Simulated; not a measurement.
# SrFeTe2: from a guess to a relaxed structure, part 2 of 2

Where does this trial cell of SrFeTe2 go when cell and atoms are let free?

DFT PBE, scalar-relativistic, plane waves, PAW. Earlier steps stand in the parts before.

## 4. Relaxation on the finer mesh

The end of the coarse run is made exact in the group found at a tolerance of 0.06 Å and reduced to its primitive cell.

Contents of input.yaml:

```yaml
crystal:
  lattice:
    - [4.3209914948, 0.0, 0.0]
    - [-2.1604957474, 3.742088404, 0.0]
    - [0.0, 0.0, 7.2472424965]
  atoms:
    - { symbol: Sr, position: [0.0, 0.0, 0.0] }
    - { symbol: Fe, position: [0.0, 0.0, 0.5], spin: 3.68 }
    - { symbol: Te, position: [0.3333333333, 0.6666666667, 0.7015606799] }
    - { symbol: Te, position: [0.6666666667, 0.3333333333, 0.2984393201] }
basis:
  ecutwfc: 420
kpoints:
  mp_grid: { grid: [12, 12, 6] }
hamiltonian:
  xc: pbe
scf:
  occupations: { method: gaussian, width: 0.1 }
output:
  forces: true
  stress: true
  eigenvalues: true
  populations: true
magnetization:
  spin_polarized: true
relax:
  adjacent_minimum: "off"
  f_tol: 0.01
  max_steps: 80
  cell: { stress_tol: 0.05 }
```

Started as:

```
$ dft run input.yaml --threads 1 --pin off --max-ram 2560MiB --backend cpu --events-out ev --progress --plain --runs-dir out
```

Output, cut to the lines that bear on the results:

```text
Warning: RAYON_NUM_THREADS=1 ignored (pool sized by the plan → 1); use --threads N
[...]
Pseudopotentials: kind: paw
Pseudopotential: Sr, paw, valence charge 10, recommended cutoff 420 eV (normal), Sr.paw
Pseudopotential: Fe, paw, valence charge 16, recommended cutoff 420 eV (normal), Fe.paw
Pseudopotential: Te, paw, valence charge 16, recommended cutoff 420 eV (normal), Te.paw
Functional definition: PBE
[...]
Crystal: 4 atoms, lattice volume = 117.185 Å³
Basis set: ecut = 420 eV, 2263 PW (Γ), exchange–correlation on 60×60×100 points (8 copies of the dense FFT grid, shifted against one another)
Bands: 38, of which v1, the nominal top of the filled ones, is band 29 counted from 1 (28 counted from 0)
Symmetry: 12 space group operations
Space group: P-3m1 (ITA 164), of the structure as read, at distance tolerance 4.9e-5 Å
[...]
        0.000000      -0.000000       0.031647
  P = ⅓ Tr σ = 0.0298 GPa (0.298 kbar)
--- Band table (eV; the first three rows and the last of 200) ---
[...]
--- Relaxed structure (1 steps of the walk, 1 accepted, 1 SCFs on fresh bases) ---
  F+E_penalty+E_count = -21986.99898025 eV   max|allowed force component| = 5.075e-3 eV/Å   (the final SCF, on the basis selected at the relaxed cell)
  cell:  # Å, volume = 117.1845 Å³
    - [4.3209914947807775, 0.0, 0.0]
    - [-2.1604957473903887, 3.7420884040166476, 0.0]
    - [0.0, 0.0, 7.2472424965]
  atoms:
    - { symbol: Sr, position: [0.0, 0.0, 0.0] }
    - { symbol: Fe, position: [0.0, 0.0, 0.5] }
    - { symbol: Te, position: [0.3333333333333333, 0.6666666666666667, 0.7015606799] }
    - { symbol: Te, position: [0.6666666666666667, 0.3333333333333333, 0.2984393201] }
--- Löwdin populations: 4 sites ---
  site symbol       q [e]    m [muB]
     0     Sr      8.4964     0.0303
     1     Fe     15.2351     3.3581
     2     Te     16.8624     0.2632
     3     Te     16.8624     0.2632
  spilling = 0.009375 (of n_electrons = 58.000000)
```

It took 2.1 min on 1 thread of Arm Neoverse V2, shared host; peak memory 0.85 GiB.

Step by step:

| step | energy from step 1 (eV/cell) | largest force component (eV/Å) | pressure (GPa) | volume (Å³) |
| --- | --- | --- | --- | --- |
| 1 | 0.0000 | 0.0051 | 0.03 | 117.18 |
| 2 | 0.0000 | 0.0051 | 0.03 | 117.18 |

Step 1 is the start. Step 2 repeats the geometry before it on a plane-wave basis chosen anew for that cell, so its energy need not be comparable with the rows above.

|  | before | after | change |
| --- | --- | --- | --- |
| a (Å) | 4.321 | 4.321 | 0.0 % |
| b (Å) | 4.321 | 4.321 | 0.0 % |
| c (Å) | 7.247 | 7.247 | 0.0 % |
| volume (Å³/atom) | 29.30 | 29.30 | 0.0 % |
| shortest distance (Å) | 2.891 | 2.891 | 0.0 % |
| space group (0.01 Å) | P-3m1 | P-3m1 | same |

The run keeps the 12 symmetry operations of the start, so it could not have lowered the symmetry.

By site:

```tsv
atom	moment in the atom's sphere (μB)	Löwdin electrons
Sr1	0.05	8.50
Fe2	3.35	15.23
Te3	0.12	16.86
Te4	0.12	16.86
```

The Löwdin counts miss 0.54 of the 58 electrons, which the atomic orbitals do not span, so they are no charges.

## 5. Outcome

This closing draws on all 2 parts. Changes of volume or cell count from the first structure of part 1.

```
                              quantity                                                                       value
symmetry at the end (tolerance 0.05 Å)                                                 space group P-3m1 (No. 164)
                     conventional cell  a = 4.321 Å, b = 4.321 Å, c = 7.247 Å, α = 90.00°, β = 90.00°, γ = 120.00°
                                volume                                                               29.30 Å³/atom
              energy over the elements                                                               -0.59 eV/atom
                       gap on the mesh                                                                none (metal)
                          total moment                                                                3.96 μB/cell
```

**Reading.** The space group P-3m1 (No. 164) is kept, and the volume per atom grows by 2.4 % from the first guess. A negative formation energy is needed for stability but isn't enough; other structures and compounds were not set against it here. No finished test with a distortion of lower symmetry is shown, so the end may be a saddle point. The runs treat Te without spin-orbit coupling. Other magnetic orders were not searched.
